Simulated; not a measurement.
**Sg⁴⁺ in [Xe] 4f14 5d10 5f14 6s1.5 6p6 6d2 6f0.5: an all-electron calculation**

Aim: the levels, the sizes of the orbitals and the parts of the energy of the seaborgium ion Sg4+.

Method: scalar-relativistic Kohn-Sham, r2SCAN, spin-unpolarised, spherical densities, finite nucleus. Code: a radial shooting solver on a logarithmic mesh, Libxc functionals.

**1. The atom as given**

- element: seaborgium (Z = 106)
- charge: +4
- electrons: 102
- configuration: [Xe] 4f14 5d10 5f14 6s1.5 6p6 6d2 6f0.5
- nuclear rms radius: 5.9666 fm

In the logs a row gives level, spin channel, occupation and eigenvalue; Etot, Ekin, Encl (electron-nucleus), Eh (Hartree) and Exc are energies, all in hartree; err is the last residual, it the number of iterations.

**2. Self-consistent calculation**

Settings of this run:

```text
Z 106
configuration [Xe] 4f14 5d10 5f14 6s1.5 6p6 6d2 6f0.5 7s0 7p0 7d0 7f0
relativity scalar-relativistic
functional r2scan,r2scan
spin unpolarised
nucleus finite rms 5.9666 fm
c 137.035999084
```

On the command line:

```
$ python run_ks.py task.json out
```

All runs below come from this command, one after another.

Standard output:

```text
1s      1   2.0000       -6097.35378279
2s      1   2.0000       -1211.52771338
2p      1   6.0000        -944.56078676
3s      1   2.0000        -321.30731395
3p      1   6.0000        -249.24867049
3d      1  10.0000        -200.08031308
4s      1   2.0000         -90.22055296
4p      1   6.0000         -66.79017612
4d      1  10.0000         -47.96384888
4f      1  14.0000         -29.71313324
5s      1   2.0000         -23.20101370
5p      1   6.0000         -15.60253455
5d      1  10.0000          -8.93833816
5f      1  14.0000          -2.79924261
6s      1   1.5000          -5.05422374
6p      1   6.0000          -3.13848380
6d      1   2.0000          -1.57133900
6f      1   0.5000          -0.65701069
7s      1   0.0000          -1.49063591
7p      1   0.0000          -1.06616567
7d      1   0.0000          -0.69603464
7f      1   0.0000          -0.38612617
Etot -40454.13256975387
Ekin 51254.69670661777
Encl -105597.17630487317
Eh 14500.78589232208
Exc -612.4388638205473
err 1.6524243947291546e-06
it 13
```

Wall time 0.27 s (1 thread of Arm Neoverse N1, shared host); peak memory 0.24 GiB.

Residual by iteration: 3.3e+01, 1.6e+01, 2.0e+00, 1.4e+00, 2.9e-01, 5.6e-02, 1.4e-02, 1.5e-03, 1.2e-04, 1.9e-05, 1.6e-05, 1.7e-06, 1.7e-06.

**3. Radial structure**

Radial moments (bohr):

```csv
level,occupation,energy (eV),<r>,outermost maximum (interpolated),90 % within,nodes
1s,2,-165917,0.01087,0.00607,0.0205,0
2s,2,-32967,0.04557,0.0381,0.0718,1
2p,6,-25703,0.04465,0.0343,0.0734,0
3s,2,-8743.2,0.1183,0.109,0.174,2
3p,6,-6782.4,0.1262,0.116,0.189,1
3d,10,-5444.5,0.1160,0.0958,0.179,0
4s,2,-2455.0,0.2529,0.242,0.361,3
4p,6,-1817.5,0.2792,0.266,0.402,2
4d,10,-1305.2,0.2884,0.269,0.425,1
4f,14,-808.54,0.2762,0.229,0.421,0
5s,2,-631.33,0.5077,0.489,0.714,4
5p,6,-424.57,0.5802,0.552,0.822,3
5d,10,-243.22,0.6615,0.610,0.956,2
6s,1.5,-137.53,1.076,0.999,1.52,5
6p,6,-85.402,1.331,1.21,1.90,4
5f,14,-76.171,0.8504,0.701,1.31,1
6d,2,-42.758,1.828,1.58,2.68,3
7s,0,-40.562,2.412,2.24,3.40,6
7p,0,-29.012,3.070,2.86,4.31,5
7d,0,-18.940,4.148,3.96,5.82,4
6f,0.5,-17.878,3.542,3.12,5.17,2
7f,0,-10.507,6.463,6.63,9.24,3
```

The radial density on a logarithmic grid:

```csv
r (bohr),4πr²ρ (e/bohr)
0.000473,20.58
0.000764,36.19
0.00124,60.65
0.00200,94.87
0.00323,133.5
0.00521,160.1
0.00849,154.9
0.0137,138.3
0.0222,176.4
0.0359,217.3
0.0579,172.9
0.0936,214.6
0.151,149.0
0.245,163.5
0.395,68.02
0.639,58.93
1.04,23.89
1.68,6.530
2.72,0.6952
4.39,0.1164
```

Electron localisation function: r (bohr), ELF and a bar.

```
 0.000473  1.00 ##############################
 0.000764  1.00 ##############################
  0.00124  1.00 ##############################
  0.00200  1.00 ##############################
  0.00323  1.00 ##############################
  0.00521  0.98 #############################
  0.00849  0.79 ########################
   0.0137  0.35 ###########
   0.0222  0.55 ################
   0.0359  0.74 ######################
   0.0579  0.36 ###########
   0.0936  0.67 ####################
    0.151  0.36 ###########
    0.245  0.70 #####################
    0.395  0.29 #########
    0.639  0.64 ###################
     1.04  0.45 ##############
     1.68  0.42 #############
     2.72  0.02 #
     4.39  0.00
```

Radial Coulomb (F) and exchange (G) integrals, eV:

```csv
integral,shells,value
F0,"6f, 6f",6.924
F2,"6f, 6f",3.777
F4,"6f, 6f",2.523
F6,"6f, 6f",1.867
F0,"6f, 6d",8.406
F2,"6f, 6d",3.142
F4,"6f, 6d",1.748
G1,"6f, 6d",2.599
G3,"6f, 6d",1.626
G5,"6f, 6d",1.163
```

X-ray form factor f at sin θ/λ (1/Å): 0.05: 101.08, 0.15: 94.94, 0.25: 86.03, 0.4: 72.48, 0.6: 58.50, 1: 41.75, 1.5: 30.40.

**4. Results**

```
                        quantity                value
                    total energy  -40454.1326 hartree
exchange-correlation share of it               1.51 %
                            −T/E               1.2670
          highest occupied level       6f, -17.878 eV
    most extended occupied level  6f, <r> = 3.54 bohr
 radius at density 0.001 e/bohr³            3.83 bohr
    maxima of the radial density                    5
```

**Reading.** 6 principal shells are occupied and 5 maxima appear in the radial density; where shells overlap, one shows as a shoulder or not at all. −T/E is 1.267: with relativity the kinetic term as defined here no longer equals −E. This is not the tabulated ground configuration, so its levels and sizes aren't those of the ground state, and no measured value stands beside it.
